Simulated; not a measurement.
# Li3B2: what a guessed cell relaxes into, part 2 of 3

The task: take a trial cell of Li3B2 to zero force and stress.

DFT PBE, scalar-relativistic, plane waves, PAW. The steps go on from the part before.

## Step 3: Rough relaxation on the coarse mesh

File input.yaml:

```yaml
crystal:
  lattice:
    - [3.53960837, 0.0, 0.0]
    - [0.0, 3.53960837, 0.0]
    - [0.0, 0.0, 3.53960837]
  atoms:
    - { symbol: Li, position: [0.0, 0.5, 0.5] }
    - { symbol: Li, position: [0.5, 0.0, 0.5] }
    - { symbol: Li, position: [0.5, 0.5, 0.0] }
    - { symbol: B, position: [0.0, 0.0, 0.0] }
    - { symbol: B, position: [0.5, 0.5, 0.5] }
basis:
  ecutwfc: 420
kpoints:
  mp_grid: { grid: [6, 6, 6] }
hamiltonian:
  xc: pbe
scf:
  occupations: { method: gaussian, width: 0.1 }
  lower_state_search: "off"
output:
  forces: true
  stress: true
  eigenvalues: true
relax:
  adjacent_minimum: "off"
  f_tol: 0.04
  max_steps: 70
  cell: { stress_tol: 0.4 }
```

Started as:

```bash
dft run input.yaml --threads 1 --pin off --max-ram 2048MiB --backend cpu --events-out ev --progress --plain --runs-dir out
```

Standard output:

```text
Warning: RAYON_NUM_THREADS=1 ignored (pool sized by the plan → 1); use --threads N
Engine: dft, x86_64-unknown-linux-gnu
Pseudopotentials: kind: paw
Pseudopotential: Li, paw, valence charge 3, recommended cutoff 420 eV (normal), Li.paw
Pseudopotential: B, paw, valence charge 3, recommended cutoff 420 eV (normal), B.paw
Functional definition: PBE
  parameter kappa = 0.804
  parameter beta = 0.06672455060314922
  exchange = pbe_x(kappa = kappa, mu = beta*pi^2/3)
  correlation = pbe_c(beta = beta)
Crystal: 5 atoms, lattice volume = 44.347 Å³
Basis set: ecut = 420 eV, 847 PW (Γ), exchange–correlation on 48×48×48 points (8 copies of the dense FFT grid, shifted against one another)
Bands: 13, of which v1, the nominal top of the filled ones, is band 8 counted from 1 (7 counted from 0)
Symmetry: 48 space group operations
Space group: Pm-3m (ITA 221), of the structure as read, at distance tolerance 3.5e-5 Å
k-points: 20 of 216
Non-local potential: Li, projectors of the file, l = 0: 3, l = 1: 2, l = 2: 1
Non-local potential: B, projectors of the file, l = 0: 2, l = 1: 2, l = 2: 1
PAW form: soft (Blöchl's): semilocal exchange-correlation on the pseudo side does not see the compensation charge
PAW one-centre angular grid: Li, 110 points (default); XC on 64 Gauss nodes
PAW one-centre angular grid: B, 110 points (default); XC on 64 Gauss nodes
Initial density: superposition of atomic densities (neutral atoms: chi_scale 0, normalization atom), corrected by the library's trained network
Initial wavefunctions: pseudopotential atomic-orbital guess
Functional: x = pbe(κ = 0.804, μ = 0.2195149727645171), c = pbe(β = 0.06672455060314922)
SCF iter   1: F=—  HF=-918.659840 eV  |F-HF|=—  |Δ(HF+E_count)|=         —  Δρ=1.82e-2  dr2=3.81e-1  ethr=1.77e-3  ⟨swp⟩=5.7  Hψ=1359  notcnv=0
preconditioner: auto → none  [metal: Δε(μ)=0.021 eV  Ē_g=8.132 eV  σ=0.100 eV  W_gap=0.12  n_scr=6 (ndim 8)  ℏωp=16.7 eV  f_vac=0.000  D(μ)=2.09/eV (n_scr^D=18)  sad-step TF]
SCF iter   2: F=—  HF=-918.637556 eV  |F-HF|=—  |Δ(HF+E_count)|=   2.23e-2  Δρ=1.41e-2  dr2=2.24e-1  ethr=1.77e-3  ⟨swp⟩=1.0  Hψ=420  notcnv=0
SCF iter   3: F=—  HF=-918.605733 eV  |F-HF|=—  |Δ(HF+E_count)|=   3.18e-2  Δρ=2.88e-3  dr2=6.33e-3  ethr=1.49e-3  ⟨swp⟩=1.9  Hψ=272  notcnv=0
SCF iter   4: F=—  HF=-918.605853 eV  |F-HF|=—  |Δ(HF+E_count)|=   1.20e-4  Δρ=1.69e-4  dr2=1.69e-5  ethr=4.22e-5  ⟨swp⟩=1.1  Hψ=293  notcnv=0  defer=3
SCF iter   5: F=—  HF=-918.605837 eV  |F-HF|=—  |Δ(HF+E_count)|=   1.56e-5  Δρ=4.28e-5  dr2=1.02e-6  ethr=1.13e-7  ⟨swp⟩=2.0  Hψ=332  notcnv=0  defer=3
SCF iter   6: F=-918.605837 eV  HF=-918.605837 eV  |F-HF|=3.94e-8  |Δ(HF+E_count)|=   8.10e-8  Δρ=1.09e-5  dr2=7.41e-8  ethr=6.67e-10  ⟨swp⟩=7.2  Hψ=1242  notcnv=0
SCF 1 converged in 6 iterations: F = -918.605837 eV  dr2 = 7.41e-8
relax step   1: F+E_penalty+E_count = -918.60583725 eV  Δ(F+E_penalty+E_count) = +0.000e0 eV  max|allowed force component| = 4.687e-30 eV/Å  Δτ_max = 0.0000 Å  P = +27.534 GPa  Ω = 44.347 Å³  (6 SCF iters, dr2 threshold 1.00e-7 eV, accepted)
Crystal: 5 atoms, lattice volume = 50.412 Å³
Basis set: ecut = 420 eV, 1021 PW (Γ), exchange–correlation on 48×48×48 points (8 copies of the dense FFT grid, shifted against one another)
Initial density: handed on by an earlier stage of this run
Initial wavefunctions: those handed on with the density
SCF iter   1: F=—  HF=-919.490810 eV  |F-HF|=—  |Δ(HF+E_count)|=         —  Δρ=2.25e-2  dr2=6.91e-1  ethr=3.10e-3  ⟨swp⟩=5.0  Hψ=1319  notcnv=0
preconditioner: auto → none  [insulator: Δε(μ)=0.156 eV  Ē_g=7.521 eV  σ=0.100 eV  W_gap=0.73  n_scr=6 (ndim 8)  ℏωp=15.7 eV  f_vac=0.000  D(μ)=1.38/eV (n_scr^D=6)  ε∞_Penn≈5.4]
SCF iter   2: F=—  HF=-919.409058 eV  |F-HF|=—  |Δ(HF+E_count)|=   8.18e-2  Δρ=8.46e-3  dr2=8.23e-2  ethr=3.10e-3  ⟨swp⟩=1.0  Hψ=420  notcnv=0
SCF iter   3: F=—  HF=-919.397725 eV  |F-HF|=—  |Δ(HF+E_count)|=   1.13e-2  Δρ=2.62e-3  dr2=5.94e-3  ethr=5.48e-4  ⟨swp⟩=1.1  Hψ=246  notcnv=0  defer=1
SCF iter   4: F=—  HF=-919.397548 eV  |F-HF|=—  |Δ(HF+E_count)|=   1.77e-4  Δρ=2.78e-4  dr2=9.34e-5  ethr=3.96e-5  ⟨swp⟩=1.3  Hψ=264  notcnv=0  defer=1
SCF iter   5: F=—  HF=-919.397519 eV  |F-HF|=—  |Δ(HF+E_count)|=   2.96e-5  Δρ=1.04e-4  dr2=1.38e-5  ethr=6.22e-7  ⟨swp⟩=2.1  Hψ=386  notcnv=0  defer=1
SCF iter   6: F=-919.397517 eV  HF=-919.397517 eV  |F-HF|=3.18e-7  |Δ(HF+E_count)|=   1.63e-6  Δρ=1.67e-5  dr2=3.81e-7  ethr=3.33e-9  ⟨swp⟩=6.4  Hψ=1156  notcnv=0
SCF 2 converged in 6 iterations: F = -919.397517 eV  dr2 = 3.81e-7
relax step   2: F+E_penalty+E_count = -919.39751682 eV  Δ(F+E_penalty+E_count) = -7.917e-1 eV  max|allowed force component| = 7.494e-31 eV/Å  Δτ_max = 0.0000 Å  P = +15.364 GPa  Ω = 50.412 Å³  energy of the carried Pulay correction = -2.818e-3 eV  (6 SCF iters, dr2 threshold 5.00e-7 eV, accepted)
Crystal: 5 atoms, lattice volume = 57.811 Å³
Basis set: ecut = 420 eV, 1141 PW (Γ), exchange–correlation on 48×48×48 points (8 copies of the dense FFT grid, shifted against one another)
SCF iter   1: F=—  HF=-919.991986 eV  |F-HF|=—  |Δ(HF+E_count)|=         —  Δρ=2.18e-2  dr2=8.14e-1  ethr=3.10e-3  ⟨swp⟩=4.8  Hψ=1402  notcnv=0
preconditioner: auto → none  [metal: Δε(μ)=0.052 eV  Ē_g=6.984 eV  σ=0.100 eV  W_gap=0.27  n_scr=6 (ndim 8)  ℏωp=14.7 eV  f_vac=0.000  D(μ)=3.38/eV (n_scr^D=32)]
SCF iter   2: F=—  HF=-919.901119 eV  |F-HF|=—  |Δ(HF+E_count)|=   9.09e-2  Δρ=1.03e-2  dr2=1.55e-1  ethr=3.10e-3  ⟨swp⟩=1.1  Hψ=422  notcnv=0
SCF iter   3: F=—  HF=-919.880122 eV  |F-HF|=—  |Δ(HF+E_count)|=   2.10e-2  Δρ=2.40e-3  dr2=4.44e-3  ethr=1.03e-3  ⟨swp⟩=2.0  Hψ=290  notcnv=0  defer=2
SCF iter   4: F=—  HF=-919.880737 eV  |F-HF|=—  |Δ(HF+E_count)|=   6.15e-4  Δρ=3.35e-4  dr2=7.24e-5  ethr=2.96e-5  ⟨swp⟩=2.3  Hψ=419  notcnv=0  defer=3
SCF iter   5: F=—  HF=-919.880659 eV  |F-HF|=—  |Δ(HF+E_count)|=   7.80e-5  Δρ=9.00e-5  dr2=7.45e-6  ethr=4.82e-7  ⟨swp⟩=2.0  Hψ=394  notcnv=0  defer=4
SCF iter   6: F=—  HF=-919.880656 eV  |F-HF|=—  |Δ(HF+E_count)|=   3.15e-6  Δρ=2.72e-5  dr2=7.88e-7  ethr=4.96e-8  ⟨swp⟩=2.0  Hψ=303  notcnv=0  defer=4
SCF iter   7: F=-919.880655 eV  HF=-919.880655 eV  |F-HF|=4.32e-9  |Δ(HF+E_count)|=   2.48e-7  Δρ=2.10e-6  dr2=4.47e-9  ethr=3.33e-9  ⟨swp⟩=7.5  Hψ=1271  notcnv=0
SCF 3 converged in 7 iterations: F = -919.880655 eV  dr2 = 4.47e-9
relax step   3: F+E_penalty+E_count = -919.88065543 eV  Δ(F+E_penalty+E_count) = -4.831e-1 eV  max|allowed force component| = 5.220e-30 eV/Å  Δτ_max = 0.0000 Å  P = +6.515 GPa  Ω = 57.811 Å³  energy of the carried Pulay correction = -5.808e-3 eV  (7 SCF iters, dr2 threshold 5.00e-7 eV, accepted)
Crystal: 5 atoms, lattice volume = 64.790 Å³
Basis set: ecut = 420 eV, 1309 PW (Γ), exchange–correlation on 48×48×48 points (8 copies of the dense FFT grid, shifted against one another)
SCF iter   1: F=—  HF=-920.127279 eV  |F-HF|=—  |Δ(HF+E_count)|=         —  Δρ=1.78e-2  dr2=6.54e-1  ethr=3.10e-3  ⟨swp⟩=5.0  Hψ=1414  notcnv=0
preconditioner: auto → none  [metal: Δε(μ)=0.194 eV  Ē_g=6.584 eV  σ=0.100 eV  W_gap=0.50  n_scr=6 (ndim 8)  ℏωp=13.8 eV  f_vac=0.000  D(μ)=3.61/eV (n_scr^D=32)]
SCF iter   2: F=—  HF=-920.051815 eV  |F-HF|=—  |Δ(HF+E_count)|=   7.55e-2  Δρ=6.89e-3  dr2=7.63e-2  ethr=3.10e-3  ⟨swp⟩=1.1  Hψ=422  notcnv=0
SCF iter   3: F=—  HF=-920.042541 eV  |F-HF|=—  |Δ(HF+E_count)|=   9.27e-3  Δρ=1.84e-3  dr2=2.61e-3  ethr=5.09e-4  ⟨swp⟩=1.1  Hψ=246  notcnv=0  defer=3
SCF iter   4: F=—  HF=-920.043086 eV  |F-HF|=—  |Δ(HF+E_count)|=   5.46e-4  Δρ=3.25e-4  dr2=4.94e-5  ethr=1.74e-5  ⟨swp⟩=2.5  Hψ=391  notcnv=0  defer=3
SCF iter   5: F=—  HF=-920.042908 eV  |F-HF|=—  |Δ(HF+E_count)|=   1.78e-4  Δρ=8.17e-5  dr2=3.92e-6  ethr=3.30e-7  ⟨swp⟩=2.0  Hψ=398  notcnv=0  defer=3
SCF iter   6: F=-920.042902 eV  HF=-920.042903 eV  |F-HF|=4.75e-7  |Δ(HF+E_count)|=   5.42e-6  Δρ=2.00e-5  dr2=4.05e-7  ethr=3.33e-9  ⟨swp⟩=8.0  Hψ=1359  notcnv=0
SCF 4 converged in 6 iterations: F = -920.042902 eV  dr2 = 4.05e-7
relax step   4: F+E_penalty+E_count = -920.04290246 eV  Δ(F+E_penalty+E_count) = -1.622e-1 eV  max|allowed force component| = 4.477e-30 eV/Å  Δτ_max = 0.0000 Å  P = +1.431 GPa  Ω = 64.790 Å³  energy of the carried Pulay correction = -8.263e-3 eV  (6 SCF iters, dr2 threshold 5.00e-7 eV, accepted)
Crystal: 5 atoms, lattice volume = 67.510 Å³
Basis set: ecut = 420 eV, 1357 PW (Γ), exchange–correlation on 48×48×48 points (8 copies of the dense FFT grid, shifted against one another)
iter 1 solved again at ethr=5.23e-4 eV; its pass at ethr=3.10e-3 eV (dr2=7.84e-2 eV) is discarded
SCF iter   1: F=—  HF=-920.064173 eV  |F-HF|=—  |Δ(HF+E_count)|=         —  Δρ=6.00e-3  dr2=7.85e-2  ethr=5.23e-4  ⟨swp⟩=1.0  Hψ=1758  notcnv=0
preconditioner: auto → none  [metal: Δε(μ)=0.048 eV  Ē_g=6.471 eV  σ=0.100 eV  W_gap=0.26  n_scr=6 (ndim 8)  ℏωp=13.6 eV  f_vac=0.000  D(μ)=3.65/eV (n_scr^D=32)]
SCF iter   2: F=—  HF=-920.054853 eV  |F-HF|=—  |Δ(HF+E_count)|=   9.32e-3  Δρ=2.18e-3  dr2=7.90e-3  ethr=5.23e-4  ⟨swp⟩=1.0  Hψ=260  notcnv=0
SCF iter   3: F=—  HF=-920.053956 eV  |F-HF|=—  |Δ(HF+E_count)|=   8.97e-4  Δρ=5.49e-4  dr2=2.06e-4  ethr=5.27e-5  ⟨swp⟩=1.0  Hψ=260  notcnv=0
SCF iter   4: F=—  HF=-920.053788 eV  |F-HF|=—  |Δ(HF+E_count)|=   1.68e-4  Δρ=7.49e-5  dr2=1.44e-6  ethr=1.37e-6  ⟨swp⟩=2.1  Hψ=405  notcnv=0
SCF iter   5: F=—  HF=-920.053785 eV  |F-HF|=—  |Δ(HF+E_count)|=   2.47e-6  Δρ=2.49e-5  dr2=1.47e-7  ethr=9.57e-9  ⟨swp⟩=2.5  Hψ=418  notcnv=0
SCF iter   6: F=-920.053785 eV  HF=-920.053785 eV  |F-HF|=3.35e-8  |Δ(HF+E_count)|=   3.64e-7  Δρ=4.80e-6  dr2=7.97e-9  ethr=9.78e-10  ⟨swp⟩=5.5  Hψ=1236  notcnv=0
SCF 5 converged in 6 iterations: F = -920.053785 eV  dr2 = 7.97e-9
relax step   5: F+E_penalty+E_count = -920.05378486 eV  Δ(F+E_penalty+E_count) = -1.088e-2 eV  max|allowed force component| = 6.672e-31 eV/Å  Δτ_max = 0.0000 Å  P = -0.005 GPa  Ω = 67.510 Å³  energy of the carried Pulay correction = -9.139e-3 eV  (6 SCF iters, dr2 threshold 5.00e-7 eV, accepted)
Basis set: ecut = 420 eV, 1357 PW (Γ), exchange–correlation on 60×60×60 points (8 copies of the dense FFT grid, shifted against one another)
Initial wavefunctions: pseudopotential atomic-orbital guess (no wavefunctions were taken with the density)
iter 1 solved again at ethr=4.50e-7 eV; its pass at ethr=3.10e-3 eV (dr2=6.76e-5 eV) is discarded
SCF iter   1: F=—  HF=-920.090731 eV  |F-HF|=—  |Δ(HF+E_count)|=         —  Δρ=1.18e-3  dr2=7.07e-5  ethr=4.50e-7  ⟨swp⟩=2.4  Hψ=1942  notcnv=0
preconditioner: auto → none  [insulator: Δε(μ)=0.099 eV  Ē_g=6.481 eV  σ=0.100 eV  W_gap=0.52  n_scr=6 (ndim 8)  ℏωp=13.6 eV  f_vac=0.000  D(μ)=3.43/eV (n_scr^D=26)  ε∞_Penn≈5.4]
SCF iter   2: F=—  HF=-920.094615 eV  |F-HF|=—  |Δ(HF+E_count)|=   3.88e-3  Δρ=5.95e-4  dr2=1.37e-5  ethr=4.50e-7  ⟨swp⟩=2.0  Hψ=356  notcnv=0
SCF iter   3: F=—  HF=-920.095849 eV  |F-HF|=—  |Δ(HF+E_count)|=   1.23e-3  Δρ=7.98e-5  dr2=4.55e-7  ethr=9.14e-8  ⟨swp⟩=2.0  Hψ=413  notcnv=0
SCF iter   4: F=—  HF=-920.095868 eV  |F-HF|=—  |Δ(HF+E_count)|=   1.94e-5  Δρ=8.81e-6  dr2=1.72e-8  ethr=3.04e-9  ⟨swp⟩=3.0  Hψ=448  notcnv=0
iter 5 did not close the SCF: its close was put off for the readings that it lacked (scf_convergence_deferred on its scf_iter line)
SCF iter   5: F=-920.095868 eV  HF=-920.095868 eV  |F-HF|=1.09e-9  |Δ(HF+E_count)|=   1.06e-7  Δρ=8.30e-7  dr2=2.83e-10  ethr=1.14e-10  ⟨swp⟩=2.5  Hψ=401  notcnv=0
SCF iter   6: F=-920.095868 eV  HF=-920.095868 eV  |F-HF|=2.94e-11  |Δ(HF+E_count)|=   1.20e-9  Δρ=1.64e-7  dr2=4.16e-11  ethr=1.89e-12  ⟨swp⟩=1.9  Hψ=736  notcnv=0
SCF 6 converged in 6 iterations: F = -920.095868 eV  dr2 = 4.16e-11
relax step   6: F+E_penalty+E_count = -920.09586807 eV  Δ(F+E_penalty+E_count) = -4.208e-2 eV  max|allowed force component| = 1.759e-30 eV/Å  Δτ_max = 0.0000 Å  P = +0.568 GPa  Ω = 67.510 Å³  stress off target by 5.68e-1 GPa  SCF on the basis re-selected at this cell (its energy is not comparable with the rows above)  (6 SCF iters)
basis re-selected at this cell: Δ(F+E_penalty+E_count) = -4.208e-2 eV, ΔP = +0.573 GPa vs the last step (what re-selecting the basis moved, of the pressure what is left beyond the Pulay correction that the steps carried, after the strain that the cell walked since its last selection, with what the two solves' SCF thresholds leave and, on support functions, any second-order correction that the steps lacked; it is no measure of the basis error at this ecutwfc). The dense FFT grid was sized anew with the basis: this SCF ran on 30×30×30 points, the steps before it on 24×24×24, so part of this shift can come from that change (see relax.cell in the input reference). This SCF's stress stands 5.68e-1 GPa from its target on what of the cell is left free (relax.cell.stress_tol is 4.00e-1 GPa) and its largest allowed force component is 1.76e-30 eV/Å (relax.f_tol is 4.00e-2 eV/Å): not within both, so this SCF does not close the relaxation
Crystal: 5 atoms, lattice volume = 68.677 Å³
iter 1 solved again at ethr=8.91e-5 eV; its pass at ethr=3.10e-3 eV (dr2=1.34e-2 eV) is discarded
SCF iter   1: F=—  HF=-920.099571 eV  |F-HF|=—  |Δ(HF+E_count)|=         —  Δρ=2.44e-3  dr2=1.33e-2  ethr=8.91e-5  ⟨swp⟩=1.0  Hψ=1460  notcnv=0
preconditioner: auto → none  [metal: Δε(μ)=0.061 eV  Ē_g=6.419 eV  σ=0.100 eV  W_gap=0.33  n_scr=6 (ndim 8)  ℏωp=13.4 eV  f_vac=0.000  D(μ)=3.69/eV (n_scr^D=32)]
SCF iter   2: F=—  HF=-920.097975 eV  |F-HF|=—  |Δ(HF+E_count)|=   1.60e-3  Δρ=8.26e-4  dr2=1.13e-3  ethr=8.89e-5  ⟨swp⟩=1.0  Hψ=260  notcnv=0
SCF iter   3: F=—  HF=-920.097852 eV  |F-HF|=—  |Δ(HF+E_count)|=   1.23e-4  Δρ=2.14e-4  dr2=3.09e-5  ethr=7.54e-6  ⟨swp⟩=1.0  Hψ=260  notcnv=0
SCF iter   4: F=—  HF=-920.097816 eV  |F-HF|=—  |Δ(HF+E_count)|=   3.63e-5  Δρ=1.83e-5  dr2=2.67e-7  ethr=2.06e-7  ⟨swp⟩=2.5  Hψ=345  notcnv=0
iter 5 did not close the SCF: its close was put off for the readings that it lacked (scf_convergence_deferred on its scf_iter line)
SCF iter   5: F=-920.097816 eV  HF=-920.097816 eV  |F-HF|=8.18e-9  |Δ(HF+E_count)|=  3.83e-10  Δρ=3.91e-6  dr2=3.30e-9  ethr=1.78e-9  ⟨swp⟩=2.0  Hψ=356  notcnv=0
SCF iter   6: F=-920.097816 eV  HF=-920.097816 eV  |F-HF|=1.28e-10  |Δ(HF+E_count)|=   9.11e-9  Δρ=4.40e-7  dr2=5.28e-11  ethr=2.20e-11  ⟨swp⟩=1.1  Hψ=717  notcnv=0
SCF 7 converged in 6 iterations: F = -920.097816 eV  dr2 = 5.28e-11
relax step   7: F+E_penalty+E_count = -920.09781592 eV  Δ(F+E_penalty+E_count) = -1.948e-3 eV  max|allowed force component| = 7.527e-31 eV/Å  Δτ_max = 0.0000 Å  P = +0.070 GPa  Ω = 68.677 Å³  energy of the carried Pulay correction = -3.508e-4 eV  (6 SCF iters, dr2 threshold 5.00e-7 eV, accepted)
iter 1 solved again at ethr=5.71e-9 eV; its pass at ethr=3.10e-3 eV (dr2=8.57e-7 eV) is discarded
SCF iter   1: F=—  HF=-920.098183 eV  |F-HF|=—  |Δ(HF+E_count)|=         —  Δρ=4.76e-5  dr2=6.54e-8  ethr=5.71e-9  ⟨swp⟩=3.1  Hψ=2082  notcnv=0
preconditioner: auto → none  [metal: Δε(μ)=0.084 eV  Ē_g=6.425 eV  σ=0.100 eV  W_gap=0.44  n_scr=6 (ndim 8)  ℏωp=13.4 eV  f_vac=0.000  D(μ)=3.62/eV (n_scr^D=32)]
SCF iter   2: F=—  HF=-920.098145 eV  |F-HF|=—  |Δ(HF+E_count)|=   3.74e-5  Δρ=2.40e-5  dr2=1.77e-8  ethr=4.36e-10  ⟨swp⟩=2.0  Hψ=421  notcnv=0
iter 3 did not close the SCF: its close was put off for the readings that it lacked (scf_convergence_deferred on its scf_iter line)
SCF iter   3: F=-920.098150 eV  HF=-920.098149 eV  |F-HF|=6.42e-7  |Δ(HF+E_count)|=   3.69e-6  Δρ=9.27e-6  dr2=2.19e-9  ethr=1.18e-10  ⟨swp⟩=2.0  Hψ=352  notcnv=0
iter 4 did not close the SCF: its close was put off for the readings that it lacked (scf_convergence_deferred on its scf_iter line)
SCF iter   4: F=-920.098150 eV  HF=-920.098150 eV  |F-HF|=1.48e-11  |Δ(HF+E_count)|=   6.43e-7  Δρ=1.99e-7  dr2=3.85e-11  ethr=1.46e-11  ⟨swp⟩=2.1  Hψ=372  notcnv=0
iter 5 did not close the SCF: its close was put off for the readings that it lacked (scf_convergence_deferred on its scf_iter line)
SCF iter   5: F=-920.098150 eV  HF=-920.098150 eV  |F-HF|=3.41e-12  |Δ(HF+E_count)|=  8.19e-12  Δρ=7.22e-8  dr2=5.20e-12  ethr=1.00e-12  ⟨swp⟩=1.9  Hψ=339  notcnv=0
SCF iter   6: F=-920.098150 eV  HF=-920.098150 eV  |F-HF|=2.27e-13  |Δ(HF+E_count)|=  6.59e-12  Δρ=1.19e-8  dr2=1.22e-13  ethr=1.00e-12  ⟨swp⟩=1.1  Hψ=601  notcnv=0
SCF 8 converged in 6 iterations: F = -920.098150 eV  dr2 = 1.22e-13
relax step   8: F+E_penalty+E_count = -920.09814964 eV  Δ(F+E_penalty+E_count) = -3.337e-4 eV  max|allowed force component| = 1.221e-30 eV/Å  Δτ_max = 0.0000 Å  P = +0.069 GPa  Ω = 68.677 Å³  stress off target by 6.91e-2 GPa  SCF on the basis re-selected at this cell (its energy is not comparable with the rows above)  (6 SCF iters)
basis re-selected at this cell: Δ(F+E_penalty+E_count) = -3.337e-4 eV, ΔP = -0.001 GPa vs the last step (what re-selecting the basis moved, of the pressure what is left beyond the Pulay correction that the steps carried, after the strain that the cell walked since its last selection, with what the two solves' SCF thresholds leave and, on support functions, any second-order correction that the steps lacked; it is no measure of the basis error at this ecutwfc). This SCF's stress stands 6.91e-2 GPa from its target on what of the cell is left free (relax.cell.stress_tol is 4.00e-1 GPa) and its largest allowed force component is 1.22e-30 eV/Å (relax.f_tol is 4.00e-2 eV/Å): within both
SCF converged after 6 iterations
Free energy (F): -920.098150 eV
Harris-Foulkes:  -920.098150 eV  (|F-HF|=2.27e-13)
Internal energy: -920.080047 eV  (E = F + TS)
E sigma→0 (E₀):  -920.089098 eV
Entropy (-TS):   -0.018103 eV (-3.621 meV/atom)
Fermi energy:    2.058509 eV
--- Per-component energies (eV) ---
  E_band       = -264.713539
  E_kinetic    = 143.184935
  E_local      = -442.893483  (includes V_loc(G=0)·N_el)
  E_nonlocal   = -69.444364
  E_hartree    = 127.925835
  E_xc         = -89.197619
  E_vxc        = -108.165582  (∫ρ·V_xc dr)
  E_paw        = -220.084981  (= ΣΔE_a)
  E_vpaw       = -43.246813  (= ΣTr[D̂ρ^β])
  E_aug_tail   = 0.000100  (compensation charges beyond the density's cutoff)
  E_ewald      = -369.570471
  E_smearing   = -0.018103  (= −TS)
  E_closure    = 0.000000  (closes the sum)
  Σ components = -920.098150   (vs F -920.098150, Δ=0.00e0)
--- Forces (eV/Å), atoms counted from 1 ---
  atom   1  Li    -0.00000000     0.00000000    -0.00000000
  atom   2  Li    -0.00000000    -0.00000000     0.00000000
  atom   3  Li     0.00000000    -0.00000000    -0.00000000
  atom   4  B     -0.00000000    -0.00000000     0.00000000
  atom   5  B     -0.00000000     0.00000000    -0.00000000
  max |Σ_I F_I| component: 1.37e-30 eV/Å
--- Stress (GPa, compression-positive) ---
        0.069132      -0.000000      -0.000000
       -0.000000       0.069132       0.000000
       -0.000000       0.000000       0.069132
  P = ⅓ Tr σ = 0.0691 GPa (0.691 kbar)
--- Band table (eV; the first three rows and the last of 20) ---
  k-point 0: bands = ["-42.7604", "-42.7200", "-42.7200", "-5.0378", "-1.4265", "0.9312", "0.9312", "0.9312", "4.6143", "4.6143", "4.6143", "8.3860", "8.3860"]
  k-point 1: bands = ["-42.7580", "-42.7224", "-42.7200", "-4.8901", "-1.9190", "1.1006", "1.1006", "1.3074", "4.1916", "4.3892", "4.3892", "8.2918", "9.1103"]
  k-point 2: bands = ["-42.7518", "-42.7285", "-42.7199", "-4.4552", "-2.8473", "1.5516", "1.5516", "1.9667", "3.4305", "3.7892", "3.7892", "8.1160", "10.4349"]
  k-point 19: bands = ["-42.7332", "-42.7332", "-42.7332", "-3.7267", "-2.2693", "1.1733", "1.1733", "1.1733", "2.2758", "2.2758", "2.2758", "10.3854", "10.3854"]
--- Relaxed structure (6 steps of the walk, 6 accepted, 2 SCFs on fresh bases) ---
  F+E_penalty+E_count = -920.09814964 eV   max|allowed force component| = 1.221e-30 eV/Å   (the final SCF, on the basis selected at the relaxed cell)
  cell:  # Å, volume = 68.6765 Å³
    - [4.095146568145877, 3.2098832406453926e-33, -5.200010849845537e-33]
    - [4.237045877651918e-33, 4.095146568145877, -5.135813185032629e-34]
    - [-2.118522938825959e-33, -5.135813185032629e-34, 4.095146568145877]
  atoms:
    - { symbol: Li, position: [-5.441082015550476e-36, 0.5, 0.5] }
    - { symbol: Li, position: [0.5, -5.837827579122733e-36, 0.5] }
    - { symbol: Li, position: [0.5, 0.5, 1.246914628549706e-36] }
    - { symbol: B, position: [3.990126811384226e-35, 2.0970836935045414e-36, 1.2469146285478473e-36] }
    - { symbol: B, position: [0.5, 0.5, 0.5] }
```

It took 6 s on 1 thread of Intel Xeon Platinum 8488C (Sapphire Rapids), shared host; peak memory 0.38 GiB.

The steps of the relaxation:

```csv
step,energy from step 1 (eV/cell),largest force component (eV/Å),pressure (GPa),volume (Å³)
1,0.0000,0.0000,27.53,44.35
2,-0.7917,0.0000,15.36,50.41
3,-1.2748,0.0000,6.51,57.81
4,-1.4371,0.0000,1.43,64.79
5,-1.4479,0.0000,-0.01,67.51
6,-1.4900,0.0000,0.57,67.51
7,-1.4920,0.0000,0.07,68.68
8,-1.4923,0.0000,0.07,68.68
```

Step 1 is the start. Steps 6, 8 each repeat the geometry before them on a plane-wave basis chosen anew, so the energy can jump there without any move.

|  | before | after | change |
| --- | --- | --- | --- |
| a (Å) | 3.540 | 4.095 | +15.7 % |
| b (Å) | 3.540 | 4.095 | +15.7 % |
| c (Å) | 3.540 | 4.095 | +15.7 % |
| volume (Å³/atom) | 8.87 | 13.74 | +54.9 % |
| shortest distance (Å) | 1.770 | 2.048 | +15.7 % |
| space group (0.01 Å) | Pm-3m | Pm-3m | same |

The run keeps the 48 symmetry operations of the start, so it could not have lowered the symmetry.

(Continued in part 3 of 3.)
